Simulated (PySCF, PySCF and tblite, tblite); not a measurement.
# C6H9FOSi: conformers and averaged spectra

Which conformers does C6H9FOSi (`C[SiH2][C@H]1CC(F)=C1C=O`) populate, and what do their averaged NMR parameters look like?

Computed with tblite 0.8.0 (tight binding) and PySCF 2.14.0 (DFT, with response routines of our own); each step states its level. Atoms count from 0 throughout.

## 1. The starting structure

18 atoms, charge 0, multiplicity 1; geometry from: MMFF94s geometry.

Bonds of the start (Å): C0–H10 1.10, C0–H11 1.09, C0–H9 1.09, C0–Si1 1.84, C2–C3 1.55, C2–C6 1.51, C2–H14 1.09, C3–C4 1.52, C3–H15 1.12, C3–H16 1.09, C4–C6 1.35, C4–F5 1.35, C6–C7 1.47, C7–H17 1.11, C7–O8 1.22, Si1–C2 1.91, Si1–H12 1.49, Si1–H13 1.49.

## 2. GFN2-xTB relaxation, conformer 1

What the job is given:

```
{"job": {"xc": "GFN2-xTB", "basis": "xTB", "kind": "relax"}, "charge": 0, "multiplicity": 1}
C      2.350200     1.148200     0.193500
Si     1.361700    -0.316800     0.712500
C     -0.040700    -0.640400    -0.537800
C     -0.975700    -1.827600    -0.204000
C     -2.109700    -0.823800    -0.144500
F     -3.435800    -0.920500     0.060600
C     -1.277400     0.213000    -0.365800
C     -1.609500     1.641000    -0.449200
O     -0.822800     2.543000    -0.689000
H      3.197900     1.307400     0.856500
H      1.735400     2.061300     0.218100
H      2.718100     1.028100    -0.823100
H      2.244100    -1.514100     0.772700
H      0.816300    -0.132100     2.085100
H      0.348500    -0.667800    -1.558700
H     -0.782800    -2.360300     0.758800
H     -1.041500    -2.585700    -0.985800
H     -2.685100     1.853500    -0.286200
```

Launch:

```bash
> OMP_NUM_THREADS=1 python ens_run.py task.json out
```

One launch serves the whole session.

The log of the run:

```text
step      E/eV     max force
  0    -758.78889    1.530
  1    -758.87964    1.061
  2    -758.90745    0.805
  3    -758.92618    0.380
  4    -758.93804    0.305
  5    -758.94352    0.247
  6    -758.94811    0.185
  7    -758.95119    0.179
  8    -758.95495    0.125
  9    -758.95802    0.130
 10    -758.96015    0.118
 11    -758.96172    0.123
 12    -758.96327    0.108
 13    -758.96475    0.113
 14    -758.96598    0.094
 15    -758.96709    0.096
 16    -758.96834    0.104
 17    -758.96977    0.089
 18    -758.97124    0.102
 19    -758.97255    0.089
 20    -758.97356    0.088
 21    -758.97433    0.069
 22    -758.97501    0.055
 23    -758.97566    0.063
 24    -758.97630    0.057
 25    -758.97687    0.062
 26    -758.97735    0.055
 27    -758.97779    0.052
 28    -758.97821    0.057
 29    -758.97855    0.049
 30    -758.97876    0.034
 31    -758.97876    0.034
 32    -758.97883    0.026
 33    -758.97904    0.040
 34    -758.97915    0.039
 35    -758.97938    0.049
 36    -758.97962    0.039
 37    -758.97980    0.037
 38    -758.97996    0.028
 39    -758.98012    0.037
 40    -758.98029    0.045
 41    -758.98048    0.036
 42    -758.98065    0.027
 43    -758.98078    0.023
 44    -758.98090    0.031
 45    -758.98102    0.032
 46    -758.98114    0.026
 47    -758.98124    0.023
 48    -758.98133    0.021
 49    -758.98140    0.022
 50    -758.98149    0.024
 51    -758.98159    0.027
 52    -758.98170    0.023
 53    -758.98180    0.028
 54    -758.98189    0.023
 55    -758.98199    0.028
 56    -758.98210    0.027
 57    -758.98223    0.031
 58    -758.98236    0.036
 59    -758.98249    0.027
 60    -758.98263    0.031
 61    -758.98278    0.030
 62    -758.98293    0.030
 63    -758.98305    0.021
 64    -758.98313    0.019
 65    -758.98319    0.016
 66    -758.98324    0.020
 67    -758.98329    0.016
 68    -758.98333    0.017
 69    -758.98336    0.015
 70    -758.98339    0.016
 71    -758.98342    0.014
 72    -758.98344    0.012
 73    -758.98347    0.013
 74    -758.98351    0.022
 75    -758.98356    0.033
 76    -758.98362    0.033
 77    -758.98369    0.019
 78    -758.98374    0.014
 79    -758.98377    0.011
 80    -758.98379    0.011
 81    -758.98381    0.008
 82    -758.98382    0.009
 83    -758.98384    0.008
 84    -758.98385    0.009
 85    -758.98387    0.010
 86    -758.98388    0.008
 87    -758.98389    0.007
 88    -758.98389    0.006
 89    -758.98390    0.005
 90    -758.98390    0.004
 91    -758.98391    0.005
 92    -758.98391    0.007
 93    -758.98392    0.007
 94    -758.98392    0.005
 95    -758.98392    0.003
```

Relaxing gained 0.195 eV and moved the atoms by 0.13 Å on average (rms).

GFN2-xTB relaxation, conformer 2:

What the job is given:

```
{"job": {"xc": "GFN2-xTB", "basis": "xTB", "kind": "relax"}, "charge": 0, "multiplicity": 1}
C     -2.061100    -0.651700     0.477900
Si    -1.414300     0.226100    -1.019600
C      0.441300     0.692900    -0.728200
C      0.711600     1.616200     0.483100
C      1.603900     0.484800     1.007800
F      2.374800     0.339100     2.084900
C      1.274700    -0.318700    -0.021100
C      1.728100    -1.694000    -0.259700
O      1.387800    -2.408100    -1.206600
H     -3.133100    -0.893500     0.355100
H     -1.982700    -0.031900     1.375200
H     -1.540300    -1.589500     0.665600
H     -1.564700    -0.631700    -2.203000
H     -2.190500     1.459700    -1.248300
H      0.855300     1.092900    -1.662700
H     -0.142500     1.860100     1.146700
H      1.225500     2.548800     0.244000
H      2.417700    -2.095300     0.497200
```

The log of the run:

```text
step      E/eV     max force
  0    -758.74155    2.020
  1    -758.84482    2.185
  2    -758.88415    0.741
  3    -758.90086    0.368
  4    -758.91535    0.263
  5    -758.92126    0.242
  6    -758.92614    0.206
  7    -758.92993    0.213
  8    -758.93385    0.183
  9    -758.93719    0.133
 10    -758.93953    0.110
 11    -758.94139    0.107
 12    -758.94317    0.102
 13    -758.94499    0.119
 14    -758.94670    0.110
 15    -758.94838    0.125
 16    -758.95022    0.143
 17    -758.95206    0.109
 18    -758.95356    0.088
 19    -758.95464    0.085
 20    -758.95547    0.069
 21    -758.95626    0.071
 22    -758.95710    0.067
 23    -758.95804    0.073
 24    -758.95909    0.079
 25    -758.96011    0.084
 26    -758.96090    0.078
 27    -758.96143    0.045
 28    -758.96186    0.060
 29    -758.96227    0.057
 30    -758.96259    0.042
 31    -758.96281    0.030
 32    -758.96281    0.030
 33    -758.96290    0.023
 34    -758.96316    0.055
 35    -758.96326    0.051
 36    -758.96341    0.064
 37    -758.96377    0.046
 38    -758.96391    0.034
 39    -758.96429    0.055
 40    -758.96462    0.076
 41    -758.96490    0.057
 42    -758.96504    0.027
 43    -758.96517    0.031
 44    -758.96532    0.048
 45    -758.96548    0.047
 46    -758.96562    0.027
 47    -758.96571    0.022
 48    -758.96580    0.034
 49    -758.96590    0.041
 50    -758.96600    0.032
 51    -758.96609    0.023
 52    -758.96619    0.032
 53    -758.96630    0.040
 54    -758.96644    0.035
 55    -758.96657    0.027
 56    -758.96669    0.027
 57    -758.96682    0.029
 58    -758.96695    0.037
 59    -758.96707    0.032
 60    -758.96719    0.025
 61    -758.96733    0.032
 62    -758.96749    0.034
 63    -758.96761    0.028
 64    -758.96768    0.013
 65    -758.96771    0.013
 66    -758.96773    0.015
 67    -758.96776    0.016
 68    -758.96778    0.011
 69    -758.96780    0.012
 70    -758.96781    0.009
 71    -758.96782    0.009
 72    -758.96783    0.006
 73    -758.96784    0.005
 74    -758.96784    0.005
 75    -758.96785    0.008
 76    -758.96786    0.008
 77    -758.96787    0.007
 78    -758.96787    0.008
 79    -758.96789    0.010
 80    -758.96790    0.015
 81    -758.96793    0.016
 82    -758.96794    0.010
 83    -758.96796    0.009
 84    -758.96797    0.010
 85    -758.96800    0.018
 86    -758.96803    0.024
 87    -758.96808    0.022
 88    -758.96812    0.015
 89    -758.96815    0.015
 90    -758.96818    0.013
 91    -758.96821    0.014
 92    -758.96823    0.009
 93    -758.96824    0.009
 94    -758.96825    0.009
 95    -758.96827    0.012
 96    -758.96829    0.016
 97    -758.96833    0.013
 98    -758.96835    0.010
 99    -758.96836    0.009
100    -758.96838    0.010
101    -758.96840    0.012
102    -758.96842    0.013
103    -758.96844    0.010
104    -758.96845    0.008
105    -758.96846    0.007
106    -758.96847    0.007
107    -758.96847    0.007
108    -758.96849    0.011
109    -758.96850    0.013
110    -758.96853    0.012
111    -758.96854    0.012
112    -758.96856    0.010
113    -758.96857    0.009
114    -758.96859    0.014
115    -758.96862    0.014
116    -758.96865    0.011
117    -758.96866    0.008
118    -758.96867    0.008
119    -758.96868    0.006
120    -758.96868    0.005
121    -758.96869    0.004
122    -758.96869    0.005
123    -758.96869    0.006
124    -758.96870    0.008
125    -758.96871    0.008
126    -758.96872    0.008
127    -758.96872    0.006
128    -758.96873    0.006
129    -758.96873    0.005
130    -758.96874    0.005
131    -758.96874    0.005
132    -758.96875    0.007
133    -758.96875    0.007
134    -758.96876    0.006
135    -758.96876    0.005
136    -758.96877    0.006
137    -758.96877    0.006
138    -758.96878    0.007
139    -758.96879    0.006
140    -758.96879    0.004
141    -758.96879    0.003
```

Gain 0.227 eV; displacement 0.16 Å root mean square.

## 3. GFN2-xTB relaxation, conformer 3

What the job is given:

```
{"job": {"xc": "GFN2-xTB", "basis": "xTB", "kind": "relax"}, "charge": 0, "multiplicity": 1}
C      2.707500    -0.648300    -0.387400
Si     0.900300    -1.067400    -0.547800
C     -0.067700     0.141100     0.591500
C     -0.109300     1.624000     0.087800
C     -1.620500     1.455200     0.027900
F     -2.628000     2.285500    -0.312300
C     -1.561600     0.164700     0.359500
C     -2.668900    -0.780600     0.519300
O     -2.576000    -1.955600     0.881500
H      3.038500    -0.747100     0.651900
H      2.886400     0.382600    -0.705500
H      3.309100    -1.307700    -1.006200
H      0.470100    -0.917100    -1.942100
H      0.697200    -2.480400    -0.124900
H      0.236700     0.044600     1.634200
H      0.385700     1.836600    -0.844000
H      0.256900     2.343900     0.838200
H     -3.665100    -0.367700     0.266700
```

The log of the run:

```text
step      E/eV     max force
  0    -758.74716    1.884
  1    -758.83042    2.227
  2    -758.88230    0.566
  3    -758.90159    0.446
  4    -758.91668    0.319
  5    -758.92190    0.257
  6    -758.92673    0.185
  7    -758.93056    0.151
  8    -758.93434    0.139
  9    -758.93709    0.113
 10    -758.93886    0.094
 11    -758.94018    0.120
 12    -758.94159    0.095
 13    -758.94297    0.091
 14    -758.94415    0.085
 15    -758.94521    0.088
 16    -758.94631    0.091
 17    -758.94748    0.084
 18    -758.94869    0.087
 19    -758.94991    0.099
 20    -758.95101    0.076
 21    -758.95189    0.068
 22    -758.95259    0.058
 23    -758.95327    0.057
 24    -758.95400    0.063
 25    -758.95474    0.075
 26    -758.95537    0.067
 27    -758.95589    0.050
 28    -758.95636    0.050
 29    -758.95679    0.052
 30    -758.95713    0.042
 31    -758.95738    0.035
 32    -758.95738    0.035
 33    -758.95748    0.028
 34    -758.95771    0.057
 35    -758.95779    0.041
 36    -758.95793    0.064
 37    -758.95812    0.053
 38    -758.95822    0.029
 39    -758.95835    0.033
 40    -758.95849    0.060
 41    -758.95864    0.057
 42    -758.95875    0.029
 43    -758.95884    0.024
 44    -758.95893    0.040
 45    -758.95903    0.048
 46    -758.95912    0.030
 47    -758.95918    0.022
 48    -758.95923    0.022
 49    -758.95929    0.029
 50    -758.95935    0.023
 51    -758.95940    0.019
 52    -758.95945    0.017
 53    -758.95950    0.022
 54    -758.95957    0.024
 55    -758.95964    0.025
 56    -758.95971    0.026
 57    -758.95978    0.023
 58    -758.95986    0.024
 59    -758.95993    0.021
 60    -758.95999    0.022
 61    -758.96005    0.019
 62    -758.96010    0.024
 63    -758.96016    0.019
 64    -758.96019    0.017
 65    -758.96021    0.012
 66    -758.96023    0.012
 67    -758.96024    0.009
 68    -758.96025    0.012
 69    -758.96026    0.010
 70    -758.96028    0.011
 71    -758.96029    0.008
 72    -758.96029    0.006
 73    -758.96030    0.005
 74    -758.96030    0.007
 75    -758.96031    0.008
 76    -758.96032    0.008
 77    -758.96032    0.008
 78    -758.96033    0.006
 79    -758.96033    0.004
 80    -758.96033    0.004
```

Relaxing gained 0.213 eV and moved the atoms by 0.12 Å on average (rms).

GFN2-xTB relaxation, conformer 4:

What the job is given:

```
{"job": {"xc": "GFN2-xTB", "basis": "xTB", "kind": "relax"}, "charge": 0, "multiplicity": 1}
C     -2.102200     0.121200    -0.683200
Si    -1.069300     1.366500     0.188800
C      0.554200     0.529100     0.853800
C      0.348800    -0.769800     1.645700
C      1.157900    -1.457200     0.567400
F      1.567200    -2.720600     0.373000
C      1.281000    -0.316400    -0.149200
C      1.985900    -0.103000    -1.419300
O      2.509900    -0.957000    -2.138600
H     -1.584600    -0.318400    -1.527300
H     -3.025800     0.586900    -1.071500
H     -2.417900    -0.694300    -0.016800
H     -0.697400     2.457500    -0.724100
H     -1.811700     1.953100     1.330700
H      1.155800     1.284600     1.375000
H     -0.679300    -1.141000     1.789400
H      0.816400    -0.760400     2.650400
H      2.002200     0.945400    -1.732300
```

The log of the run:

```text
step      E/eV     max force
  0    -758.65099    2.087
  1    -758.77429    1.944
  2    -758.80838    0.674
  3    -758.82694    0.373
  4    -758.84343    0.320
  5    -758.84966    0.297
  6    -758.85662    0.214
  7    -758.86066    0.224
  8    -758.86460    0.160
  9    -758.86717    0.156
 10    -758.86902    0.105
 11    -758.87052    0.099
 12    -758.87223    0.102
 13    -758.87402    0.102
 14    -758.87570    0.094
 15    -758.87735    0.111
 16    -758.87901    0.111
 17    -758.88046    0.092
 18    -758.88154    0.071
 19    -758.88230    0.067
 20    -758.88284    0.051
 21    -758.88325    0.046
 22    -758.88361    0.046
 23    -758.88399    0.049
 24    -758.88437    0.053
 25    -758.88471    0.060
 26    -758.88499    0.045
 27    -758.88525    0.035
 28    -758.88525    0.035
 29    -758.88537    0.029
 30    -758.88561    0.032
 31    -758.88568    0.036
 32    -758.88582    0.025
 33    -758.88596    0.026
 34    -758.88605    0.033
 35    -758.88619    0.041
 36    -758.88636    0.050
 37    -758.88656    0.047
 38    -758.88677    0.035
 39    -758.88699    0.049
 40    -758.88724    0.055
 41    -758.88750    0.044
 42    -758.88774    0.035
 43    -758.88791    0.029
 44    -758.88803    0.032
 45    -758.88813    0.026
 46    -758.88823    0.026
 47    -758.88833    0.030
 48    -758.88842    0.026
 49    -758.88852    0.037
 50    -758.88863    0.042
 51    -758.88874    0.035
 52    -758.88884    0.028
 53    -758.88894    0.035
 54    -758.88907    0.047
 55    -758.88923    0.050
 56    -758.88938    0.035
 57    -758.88948    0.031
 58    -758.88956    0.025
 59    -758.88964    0.029
 60    -758.88972    0.029
 61    -758.88979    0.018
 62    -758.88984    0.015
 63    -758.88988    0.014
 64    -758.88993    0.016
 65    -758.88997    0.016
 66    -758.89002    0.020
 67    -758.89008    0.018
 68    -758.89013    0.017
 69    -758.89017    0.017
 70    -758.89020    0.016
 71    -758.89023    0.016
 72    -758.89030    0.026
 73    -758.89040    0.032
 74    -758.89050    0.028
 75    -758.89058    0.021
 76    -758.89063    0.019
 77    -758.89069    0.023
 78    -758.89078    0.029
 79    -758.89086    0.023
 80    -758.89091    0.017
 81    -758.89095    0.017
 82    -758.89098    0.017
 83    -758.89103    0.019
 84    -758.89107    0.018
 85    -758.89110    0.014
 86    -758.89112    0.014
 87    -758.89115    0.014
 88    -758.89118    0.013
 89    -758.89121    0.015
 90    -758.89124    0.019
 91    -758.89127    0.019
 92    -758.89132    0.017
 93    -758.89136    0.014
 94    -758.89140    0.017
 95    -758.89145    0.019
 96    -758.89151    0.025
 97    -758.89158    0.028
 98    -758.89165    0.028
 99    -758.89171    0.019
100    -758.89175    0.015
101    -758.89179    0.015
102    -758.89183    0.012
103    -758.89187    0.013
104    -758.89190    0.014
105    -758.89193    0.013
106    -758.89195    0.012
107    -758.89197    0.008
108    -758.89198    0.011
109    -758.89200    0.010
110    -758.89202    0.010
111    -758.89204    0.015
112    -758.89206    0.014
113    -758.89209    0.012
114    -758.89212    0.011
115    -758.89214    0.011
116    -758.89216    0.009
117    -758.89217    0.008
118    -758.89218    0.008
119    -758.89220    0.008
120    -758.89221    0.011
121    -758.89223    0.011
122    -758.89225    0.011
123    -758.89227    0.011
124    -758.89230    0.016
125    -758.89236    0.025
126    -758.89244    0.031
127    -758.89253    0.024
128    -758.89261    0.016
129    -758.89265    0.012
130    -758.89267    0.008
131    -758.89268    0.008
132    -758.89269    0.009
133    -758.89269    0.007
134    -758.89270    0.007
135    -758.89271    0.007
136    -758.89272    0.006
137    -758.89272    0.005
138    -758.89273    0.005
139    -758.89273    0.004
140    -758.89274    0.005
141    -758.89274    0.006
142    -758.89275    0.006
143    -758.89275    0.007
144    -758.89276    0.007
145    -758.89277    0.006
146    -758.89278    0.007
147    -758.89279    0.006
148    -758.89279    0.007
149    -758.89280    0.007
150    -758.89280    0.005
151    -758.89281    0.006
152    -758.89282    0.009
153    -758.89284    0.010
154    -758.89285    0.008
155    -758.89286    0.007
156    -758.89287    0.007
157    -758.89288    0.008
158    -758.89289    0.008
159    -758.89290    0.009
160    -758.89292    0.010
161    -758.89293    0.006
162    -758.89294    0.005
163    -758.89294    0.004
164    -758.89294    0.005
165    -758.89295    0.006
166    -758.89295    0.003
```

The energy fell by 0.242 eV, and the atoms moved 0.20 Å (root mean square).

## 4. Shieldings, conformer 1: B97-2/pcSseg-1 in acetonitrile

What the job is given:

```
{"job": {"xc": "B97-2", "basis": "pcSseg-1", "solvent": "acetonitrile", "kind": "nmr", "pop": true}, "charge": 0, "multiplicity": 1}
C      2.321667     1.193093     0.174867
Si     1.334317    -0.318745     0.731388
C     -0.064210    -0.649422    -0.529603
C     -0.991896    -1.862436    -0.234750
C     -2.067289    -0.846359    -0.094603
F     -3.345228    -0.997817     0.251882
C     -1.295618     0.219469    -0.368690
C     -1.523172     1.642215    -0.435892
O     -0.667711     2.479818    -0.601203
H      3.041345     1.491097     0.931170
H      1.662505     2.036012    -0.014682
H      2.871099     0.992331    -0.741312
H      2.158556    -1.536235     0.754666
H      0.709803    -0.131842     2.046293
H      0.317772    -0.647923    -1.550248
H     -0.762790    -2.420751     0.671481
H     -1.119551    -2.561879    -1.059658
H     -2.588359     1.925692    -0.317619
```

The log of the run:

```text
coarse grid: 15896 points
cycle   1  E = -698.1627994994  dE =  1.298e+00  |g| = 9.167e-01  |ddm| = 4.011e+00
cycle   2  E = -697.7272257069  dE =  4.356e-01  |g| = 1.710e+00  |ddm| = 2.656e+00
cycle   3  E = -698.3209634726  dE = -5.937e-01  |g| = 2.104e-01  |ddm| = 2.094e+00
cycle   4  E = -698.3295850194  dE = -8.622e-03  |g| = 7.552e-02  |ddm| = 2.395e-01
cycle   5  E = -698.3306283955  dE = -1.043e-03  |g| = 1.736e-02  |ddm| = 6.591e-02
cycle   6  E = -698.3306830364  dE = -5.464e-05  |g| = 7.508e-03  |ddm| = 1.966e-02
cycle   7  E = -698.3306947666  dE = -1.173e-05  |g| = 2.001e-03  |ddm| = 6.565e-03
cycle   8  E = -698.3306956746  dE = -9.080e-07  |g| = 6.297e-04  |ddm| = 2.346e-03
final grid: 150336 points
cycle   9  E = -698.3898342760  dE = -6.934e-05  |g| = 8.584e-03  |ddm| = 4.366e-02
cycle  10  E = -698.3898171266  dE =  1.715e-05  |g| = 1.316e-02  |ddm| = 1.692e-02
cycle  11  E = -698.3898441996  dE = -2.707e-05  |g| = 1.587e-03  |ddm| = 1.181e-02
cycle  12  E = -698.3898445891  dE = -3.895e-07  |g| = 6.486e-04  |ddm| = 1.622e-03
cycle  13  E = -698.3898446574  dE = -6.822e-08  |g| = 1.073e-04  |ddm| = 5.617e-04
cycle  14  E = -698.3898446594  dE = -2.052e-09  |g| = 4.802e-05  |ddm| = 1.369e-04
cycle  15  E = -698.3898446599  dE = -5.152e-10  |g| = 9.900e-06  |ddm| = 4.603e-05
converged SCF energy = -698.3898446599

GIAO shielding tensors (ppm)
atom      isotropic    diamagn.    paramagn.     s11        s22        s33       span
  0 C      192.565     253.995     -61.430    188.964    191.507    197.224      8.260
  1 Si     387.771     881.843    -494.072    346.642    385.708    430.964     84.322
  2 C      168.430     252.335     -83.905    152.448    166.245    186.598     34.150
  3 C      148.438     256.924    -108.486    133.979    149.287    162.049     28.070
  4 C       14.948     258.368    -243.420    -67.366     33.851     78.357    145.723
  5 F      230.752     473.857    -243.105     77.721    255.706    358.830    281.109
  6 C       57.569     264.056    -206.487    -23.889     88.546    108.049    131.939
  7 C        1.101     243.687    -242.586    -79.563    -22.596    105.463    185.026
  8 O     -246.509     404.699    -651.208   -806.830   -328.027    395.330   1202.160
  9 H       31.583      28.777       2.806     26.854     28.164     39.733     12.879
 10 H       30.574      32.915      -2.341     24.316     29.272     38.134     13.818
 11 H       31.410      30.732       0.678     27.153     28.811     38.267     11.114
 12 H       27.648      30.589      -2.941     23.822     26.528     32.596      8.774
 13 H       28.176      31.304      -3.128     24.765     27.281     32.482      7.717
 14 H       29.739      32.979      -3.239     25.319     28.462     35.437     10.118
 15 H       28.896      30.882      -1.986     24.812     28.294     33.582      8.769
 16 H       28.412      29.376      -0.963     24.813     26.126     34.299      9.486
 17 H       21.851      26.654      -4.803     19.164     21.508     24.880      5.716
```

Wall time 35 s (1 thread of Arm Neoverse V1, shared host); peak memory 1.1 GiB.

This run: HOMO -7.11 eV, LUMO -1.78 eV; dipole 3.57 D.

(Part 1 of 4 ends here.)
